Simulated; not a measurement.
# MnBe2: the cost of one run

Computed with an electronic-structure code (DFT PBE, scalar-relativistic, plane waves, PAW, unless a step's input says otherwise).

### Step 1. The structure to begin with

Symmetry: Fm-3m, No. 225, cubic system. Conventional cell: a = 4.677 Å, b = 4.677 Å, c = 4.677 Å, α = 90.00°, β = 90.00°, γ = 90.00°. Around Be (site symmetry -43m) lie 4 Mn at 2.03 Å. Mn (site symmetry m-3m) is surrounded by 8 Be at 2.03 Å.

As a file:

```
CELL_PARAMETERS angstrom
0.00000 2.33854 2.33854
2.33854 0.00000 2.33854
2.33854 2.33854 0.00000
ATOMIC_POSITIONS crystal
Be 0.25000 0.25000 0.25000
Be 0.75000 0.75000 0.75000
Mn 0.00000 0.00000 0.00000
```

The cell is invented: species swapped into a database cell of YbH2 (Fm-3m, No. 225), with Mn on the Yb sites and Be on the H sites. Lengths come from tabulated atomic sizes and are only a guess.

### Step 2. A first look at the guess

Input file input.yaml:

```yaml
crystal:
  lattice:
    - [0.0, 2.33853873, 2.33853873]
    - [2.33853873, 0.0, 2.33853873]
    - [2.33853873, 2.33853873, 0.0]
  atoms:
    - { symbol: Be, position: [0.25, 0.25, 0.25] }
    - { symbol: Be, position: [0.75, 0.75, 0.75] }
    - { symbol: Mn, position: [0.0, 0.0, 0.0], spin: 4.0 }
basis:
  ecutwfc: 420
kpoints:
  mp_grid: { grid: [6, 6, 6] }
hamiltonian:
  xc: pbe
scf:
  occupations: { method: gaussian, width: 0.1 }
  lower_state_search: "off"
output:
  forces: true
  stress: true
  eigenvalues: true
  populations: true
magnetization:
  spin_polarized: true
```

Started as:

```sh
dft run input.yaml --threads 1 --pin off --max-ram 2048MiB --backend cpu --events-out ev --progress --plain --runs-dir out
```

**Question.** How long does this run take on 1 thread of Arm Neoverse V2, shared host, and how much memory does it need?

About 1.7 s, with a peak of 0.26 GiB.
